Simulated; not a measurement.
# CsSi: the cost of one run

Program: an electronic-structure code. Level of theory: reference: DFT r2SCAN, plane waves, PAW, scalar-relativistic, no spin polarisation. These are calculated values, not measurements.

## Step 1: The structure to begin with

The structure is cubic, space group Pm-3m (No. 221). The conventional cell has a = 3.984 Å, b = 3.984 Å, c = 3.984 Å, α = 90.00°, β = 90.00°, γ = 90.00°. Si (site symmetry m-3m) has 8 Cs at 3.45 Å as nearest neighbours. Around Cs (site symmetry m-3m) lie 8 Si at 3.45 Å.

Coordinates:

```cif
data_structure
_symmetry_space_group_name_H-M 'Pm-3m'
_symmetry_Int_Tables_number 221
_cell_length_a 3.9843
_cell_length_b 3.9843
_cell_length_c 3.9843
_cell_angle_alpha 90.000
_cell_angle_beta 90.000
_cell_angle_gamma 90.000
_cell_volume 63.25
loop_
_atom_site_label
_atom_site_type_symbol
_atom_site_symmetry_multiplicity
_atom_site_Wyckoff_symbol
_atom_site_fract_x
_atom_site_fract_y
_atom_site_fract_z
_atom_site_occupancy
Si1 Si 1 b 0.50000 0.50000 0.50000 1
Cs1 Cs 1 a 0.00000 0.00000 0.00000 1
```

## Step 2: The reference run

input.yaml

```yaml
crystal:
  lattice:
    - [3.984321, 0.0, 0.0]
    - [0.0, 3.984321, 0.0]
    - [0.0, 0.0, 3.984321]
  atoms:
    - { symbol: Si, position: [0.5, 0.5, 0.5] }
    - { symbol: Cs, position: [0.0, 0.0, 0.0] }
  symmetry: { tolerance: 0.0003 }
kpoints:
  mp_grid: { grid: [5, 5, 5], shift: [0, 0, 0] }
magnetization:
  spin_polarized: false
scf:
  occupations: { method: gaussian, width: 0.0266 }
hamiltonian:
  pseudopotentials: { kind: paw }
  xc: r2scan
basis:
  ecutwfc: 500
output:
  forces: true
  stress: true
  eigenvalues: true
```

Run with:

```sh
$ dft run input.yaml --threads 1 --pin off --max-ram 2560MiB --backend cpu --events-out ev --progress --plain --runs-dir out
```

What time and memory should one allow on 1 thread of Intel Xeon 6975P-C (Granite Rapids), shared host?

About 1.2 s, with a peak of 0.47 GiB.
